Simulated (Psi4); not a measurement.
# GeH3 (SMILES [GeH3]) at UB3LYP/6-31G(d) (spherical functions)

What is the energy change on altering one bond length of GeH3 at UB3LYP/6-31G* (spherical functions)? 

The results are computed with Psi4 1.11.

### 1 Starting point

The species is GeH3 (4 atoms), meant as a doublet with charge 0. SMILES: `[GeH3]`. The shape is that of a PBE0-D4/def2-TZVP optimisation.

Bond lengths: Ge1–H2 1.539 Å, Ge1–H3 1.539 Å, Ge1–H4 1.539 Å. Angles: H2–Ge1–H3 111.1°, H2–Ge1–H4 111.1°, H3–Ge1–H4 111.1°.

### 2 Energy and gradient at UB3LYP/6-31G(d) (spherical functions)

input.json reads:

```json
{
 "schema_name": "qcschema_input",
 "schema_version": 1,
 "molecule": {
  "schema_name": "qcschema_molecule",
  "schema_version": 2,
  "symbols": ["Ge", "H", "H", "H"],
  "geometry": [0.40553523, -0.23791652, -0.4712977, 1.99366106, 0.20711398, 1.92430811, -1.66825022, -2.22212895, -0.00018897, -0.73094607, 2.25293149, -1.45282144],
  "molecular_charge": 0,
  "molecular_multiplicity": 2,
  "fix_symmetry": "c1"
 },
 "driver": "gradient",
 "model": {
  "method": "b3lyp",
  "basis": "6-31G*"
 },
 "keywords": {
  "reference": "uks",
  "puream": true,
  "e_convergence": 1e-09,
  "d_convergence": 1e-08,
  "scf_type": "pk",
  "dft_radial_points": 99,
  "dft_spherical_points": 590,
  "maxiter": 100,
  "scf_properties": ["MULLIKEN_CHARGES", "MAYER_INDICES", "DIPOLE"]
 }
}
```

Run with:

```console
$ psi4 --qcschema input.json -n 1 --memory 2200MB
```

stdout:

```text
[...]
  Running in c1 symmetry.
[...]
  Nuclear repulsion =   33.632092844370980
[...]
  Multiplicity = 2
[...]
  Nalpha       = 18
  Nbeta        = 17
[...]
    Number of basis functions: 38
[...]
   @UKS iter   1: -2077.10685811549092   -2.00637e+00   6.98777e-02 ADIIS/DIIS
[...]
   @UKS iter  11: -2078.50774444986610   -9.09495e-13   4.84954e-09 DIIS
[...]
   @S^2 Observed:                7.510069189E-01
[...]
    Orbital Energies [Eh]
    ---------------------
    Alpha Occupied:
       1A   -398.733613     2A    -49.812088     3A    -44.336990
       4A    -44.334965     5A    -44.334965     6A     -6.241795
       7A     -4.414901     8A     -4.410487     9A     -4.410487
      10A     -1.216289    11A     -1.215910    12A     -1.215909
      13A     -1.212629    14A     -1.212629    15A     -0.559060
      16A     -0.353938    17A     -0.353936    18A     -0.218194
    Alpha Virtual:
      19A      0.056543    20A      0.056544    21A      0.058188
      22A      0.113181    23A      0.173770    24A      0.173772
      25A      0.184179    26A      0.425881    27A      0.425881
[...]
  @UKS Final Energy: -2078.50774444986610
   => Energetics <=
    Nuclear Repulsion Energy =             33.6320928443709803
    One-Electron Energy =               -2962.0973763004831198
    Two-Electron Energy =                 914.4047903338889682
    DFT Exchange-Correlation Energy =     -64.4472513276431300
    Empirical Dispersion Energy =           0.0000000000000000
    VV10 Nonlocal Energy =                  0.0000000000000000
    Total Energy =                      -2078.5077444498660952
  UHF NO Occupations:
  HONO-2 :   16  A 1.9999445
  HONO-1 :   17  A 1.9996120
[...]
 Multipole Moments:
 ------------------------------------------------------------------------------------
     Multipole            Electronic (a.u.)      Nuclear  (a.u.)        Total (a.u.)
 ------------------------------------------------------------------------------------
 L = 1.  Multiply by 2.5417464519 to convert [e a0] to [Debye]
 Dipole X            :          0.8570202           -0.8784999           -0.0214797
 Dipole Y            :         -0.5027683            0.5153921            0.0126238
 Dipole Z            :         -0.9959721            1.0209594            0.0249872
 Magnitude           :                                                    0.0352860
[...]
  Mulliken Charges: (a.u.)
   Center  Symbol    Alpha    Beta     Spin     Total
       1    GE    16.54076 15.60792  0.93285 -0.14868
       2     H     0.48641  0.46402  0.02238  0.04957
       3     H     0.48642  0.46403  0.02239  0.04955
       4     H     0.48641  0.46403  0.02238  0.04956
   Total alpha = 18.00000, Total beta = 17.00000, Total charge =  0.00000
  Mayer Bond Indices:
  Total Bond Index:
  Irrep: 1 Size: 4 x 4
[...]
  -Total Gradient:
     Atom            X                  Y                   Z
    ------   -----------------  -----------------  -----------------
       1       -0.003039766861     0.001795863174     0.003546190014
       2       -0.001531407762    -0.000749266807    -0.003297971385
       3        0.002841633066     0.002147309974    -0.000991382781
       4        0.001728734261    -0.003193704227     0.000743351790
[...]
```

The result, in JSON:

```text
{
 "driver": "gradient",
 "model": {
  "method": "b3lyp",
  "basis": "6-31G*"
 },
 "success": true,
 "return_result": [-0.0030397668606099992, 0.0017958631739717068, 0.0035461900136982555, -0.001531407762046036, -0.0007492668074206704, -0.003297971384534845, 0.0028416330656278743, 0.002147309973529035, -0.000991382781070551, 0.0017287342606399914, -0.003193704227285654, 0.0007433517903541187],
 "properties": {
  "calcinfo_nbasis": 38,
  "calcinfo_nmo": 38,
  "calcinfo_nalpha": 18,
  "calcinfo_nbeta": 17,
  "calcinfo_natom": 4,
  "nuclear_repulsion_energy": 33.63209284437098,
  "return_energy": -2078.507744449866,
  "return_gradient": [-0.0030397668606099992, 0.0017958631739717068, 0.0035461900136982555, -0.001531407762046036, -0.0007492668074206704, -0.003297971384534845, 0.0028416330656278743, 0.002147309973529035, -0.000991382781070551, 0.0017287342606399914, -0.003193704227285654, 0.0007433517903541187],
  "scf_one_electron_energy": -2962.097376300483,
  "scf_two_electron_energy": 914.404790333889,
  "scf_xc_energy": -64.44725132764313,
  "scf_dipole_moment": [-0.021479696074054422, 0.01262382025658837, 0.024987232330956344],
  "scf_total_energy": -2078.507744449866,
  "scf_total_gradient": [-0.0030397668606099992, 0.0017958631739717068, 0.0035461900136982555, -0.001531407762046036, -0.0007492668074206704, -0.003297971384534845, 0.0028416330656278743, 0.002147309973529035, -0.000991382781070551, 0.0017287342606399914, -0.003193704227285654, 0.0007433517903541187],
  "scf_iterations": 11
 }
}
```

Wall time 6.3 s (1 thread of Intel Xeon 6975P-C (Granite Rapids), shared host); peak memory 0.44 GiB.

### 3 The distorted shape, same level

geh3.in reads:

```
memory 2200 mb

molecule {
  0 2
  Ge     0.57602821    -0.61158907    -0.32405024
  H      2.16415404    -0.16655857     2.07155557
  H     -1.49775724    -2.59580150     0.14705849
  H     -0.73094607     2.25293149    -1.45282144
  units bohr
  symmetry c1
}

set globals {
  basis 6-31G*
  reference uks
  puream true
  e_convergence 1e-09
  d_convergence 1e-08
  scf_type pk
  dft_radial_points 99
  dft_spherical_points 590
  maxiter 100
}

E, wfn = gradient('b3lyp', return_wfn=True)
oeprop(wfn, 'MAYER_INDICES', 'MULLIKEN_CHARGES', 'DIPOLE', title='B3LYP')
```

Run with:

```console
$ psi4 -i geh3.in -o geh3.out -n 1
```

geh3.out, cut to the lines that bear on the results:

```text
[...]
  Running in c1 symmetry.
[...]
  Nuclear repulsion =   32.167327858341771
[...]
  Multiplicity = 2
[...]
  Nalpha       = 18
  Nbeta        = 17
[...]
    Number of basis functions: 38
[...]
   @UKS iter   1: -2077.05578841379520   -2.05504e+00   7.00203e-02 DIIS/ADIIS
[...]
   @UKS iter  13: -2078.49741121282068   -2.72848e-12   4.30647e-09 DIIS
[...]
   @S^2 Observed:                7.509164942E-01
[...]
  @UKS Final Energy: -2078.49741121282068
   => Energetics <=
    Nuclear Repulsion Energy =             32.1673278583417712
    One-Electron Energy =               -2959.0465204416918823
    Two-Electron Energy =                 912.7960475834323688
    DFT Exchange-Correlation Energy =     -64.4142662129029162
    Empirical Dispersion Energy =           0.0000000000000000
    VV10 Nonlocal Energy =                  0.0000000000000000
    Total Energy =                      -2078.4974112128206798
  UHF NO Occupations:
  HONO-2 :   16  A 1.9999577
  HONO-1 :   17  A 1.9996301
[...]
  -Total Gradient:
     Atom            X                  Y                   Z
    ------   -----------------  -----------------  -----------------
       1        0.012732823431    -0.036549355210     0.021935160901
       2       -0.001355974594    -0.001838534460    -0.004545023517
       3        0.004418481268     0.001988268353    -0.001502049370
       4       -0.015795168871     0.036399381810    -0.015888093819
[...]
 Multipole Moments:
 ------------------------------------------------------------------------------------
     Multipole            Electronic (a.u.)      Nuclear  (a.u.)        Total (a.u.)
 ------------------------------------------------------------------------------------
 L = 1.  Multiply by 2.5417464519 to convert [e a0] to [Debye]
 Dipole X            :          1.0034870           -0.9708335            0.0326535
 Dipole Y            :         -0.8412776            0.7177612           -0.1235164
 Dipole Z            :         -0.8473886            0.9412148            0.0938262
 Magnitude           :                                                    0.1585115
[...]
  Mulliken Charges: (a.u.)
   Center  Symbol    Alpha    Beta     Spin     Total
       1    GE    16.49204 15.59875  0.89330 -0.09079
       2     H     0.48952  0.45917  0.03035  0.05130
       3     H     0.48953  0.45918  0.03035  0.05129
[...]
```

Run time: 6.6 s. Hardware: 1 thread of Intel Xeon 6975P-C (Granite Rapids), shared host; peak memory 0.44 GiB.

### 4 Outcome

Level: UB3LYP/6-31G* (spherical functions).

```
                                                          quantity           value
                                         first shape: total energy  -2078.50774 Eh
                                        first shape: dipole moment          0.09 D
                   first shape: HOMO energy (highest over α and β)        -5.94 eV
                    first shape: LUMO energy (lowest over α and β)        -3.11 eV
                                                 first shape: ⟨S²⟩           0.751
                             first shape: largest force on an atom      0.257 eV/Å
                                     distorted shape: total energy  -2078.49741 Eh
                                    distorted shape: dipole moment          0.40 D
               distorted shape: HOMO energy (highest over α and β)        -6.02 eV
                distorted shape: LUMO energy (lowest over α and β)        -3.24 eV
                                             distorted shape: ⟨S²⟩           0.751
                         distorted shape: largest force on an atom      2.288 eV/Å
energy change with the Ge1–H4 bond stretched from 1.539 to 1.770 Å        0.281 eV
```

In words: With the Ge1–H4 bond stretched from 1.539 to 1.770 Å the energy rises by 0.28 eV (27.1 kJ/mol). The first shape isn't relaxed at this level, so the change isn't measured from a minimum. The largest force (first shape) is 0.26 eV/Å: the shape isn't a stationary point for this species at this level. Mulliken charges (first shape) run from -0.15 on Ge1 to +0.05 on H2; they depend strongly on the basis.
